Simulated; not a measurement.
# Hf2Te3: a trial structure relaxed

Aim: relax Hf2Te3 from this start, Mg3P2 type (Pn-3m, No. 224), and see where it ends.

Method: DFT PBE, scalar-relativistic, plane waves, PAW.

## 1. The starting structure

Symmetry: Pn-3m, No. 224, cubic system. Conventional cell: a = 6.699 Å, b = 6.699 Å, c = 6.699 Å, α = 90.00°, β = 90.00°, γ = 90.00°. Hf (site symmetry -3m) is surrounded by 6 Te at 2.90 Å. Around Te (site symmetry -42m) lie 4 Hf at 2.90 Å.

Coordinates:

```cif
data_structure
_symmetry_space_group_name_H-M 'Pn-3m:1'
_symmetry_Int_Tables_number 224
_cell_length_a 6.6991
_cell_length_b 6.6991
_cell_length_c 6.6991
_cell_angle_alpha 90.000
_cell_angle_beta 90.000
_cell_angle_gamma 90.000
_cell_volume 300.65
loop_
_atom_site_label
_atom_site_type_symbol
_atom_site_symmetry_multiplicity
_atom_site_Wyckoff_symbol
_atom_site_fract_x
_atom_site_fract_y
_atom_site_fract_z
_atom_site_occupancy
Hf1 Hf 4 b 0.25000 0.25000 0.25000 1
Te1 Te 6 d 0.00000 0.50000 0.50000 1
```

## 2. Probe: one point at the start

The input, input.yaml:

```yaml
crystal:
  lattice:
    - [6.6991486264, 0.0, 0.0]
    - [0.0, 6.6991486264, 0.0]
    - [0.0, 0.0, 6.6991486264]
  atoms:
    - { symbol: Hf, position: [0.25, 0.25, 0.25] }
    - { symbol: Hf, position: [0.25, 0.75, 0.75] }
    - { symbol: Hf, position: [0.75, 0.75, 0.25] }
    - { symbol: Hf, position: [0.75, 0.25, 0.75] }
    - { symbol: Te, position: [0.0, 0.5, 0.5] }
    - { symbol: Te, position: [0.0, 0.5, 0.0] }
    - { symbol: Te, position: [0.5, 0.0, 0.5] }
    - { symbol: Te, position: [0.0, 0.0, 0.5] }
    - { symbol: Te, position: [0.5, 0.0, 0.0] }
    - { symbol: Te, position: [0.5, 0.5, 0.0] }
basis:
  ecutwfc: 420
kpoints:
  mp_grid: { grid: [4, 4, 4] }
hamiltonian:
  xc: pbe
scf:
  occupations: { method: gaussian, width: 0.1 }
  lower_state_search: "off"
output:
  forces: true
  stress: true
  eigenvalues: true
```

On the command line:

```console
> dft run input.yaml --threads 1 --pin off --max-ram 2560MiB --backend cpu --events-out ev --progress --plain --runs-dir out
```

Log, shortened:

```text
[...]
SCF converged after 8 iterations
Free energy (F): -104765.209387 eV
[...]
E sigma→0 (E₀):  -104765.183523 eV
Entropy (-TS):   -0.051728 eV (-5.173 meV/atom)
Fermi energy:    12.539111 eV
[...]
--- Forces (eV/Å), atoms counted from 1 ---
  atom   1  Hf     0.00000000    -0.00000000    -0.00000000
  atom   2  Hf     0.00000000     0.00000000    -0.00000000
  atom   3  Hf     0.00000000    -0.00000000     0.00000000
  atom   4  Hf     0.00000000     0.00000000     0.00000000
  atom   5  Te    -0.00000000     0.00000000    -0.00000000
  atom   6  Te     0.00000000    -0.00000000    -0.00000000
  atom   7  Te     0.00000000    -0.00000000     0.00000000
  atom   8  Te    -0.00000000    -0.00000000     0.00000000
[...]
--- Stress (GPa, compression-positive) ---
        5.793581       0.000000       0.000000
        0.000000       5.793581       0.000000
        0.000000       0.000000       5.793581
  P = ⅓ Tr σ = 5.7936 GPa (57.936 kbar)
--- Band table (eV; the first three rows and the last of 10) ---
[...]
```

It took 40 s on 1 thread of an x86-64 CPU, shared host; peak memory 0.71 GiB.

Read-out: pressure 5.8 GPa, largest force 0.00 eV/Å, gap on this mesh none (metal). With stress or forces this large, a rough relaxation on a coarse mesh goes ahead of the careful one.

[end of part 1 of 4]
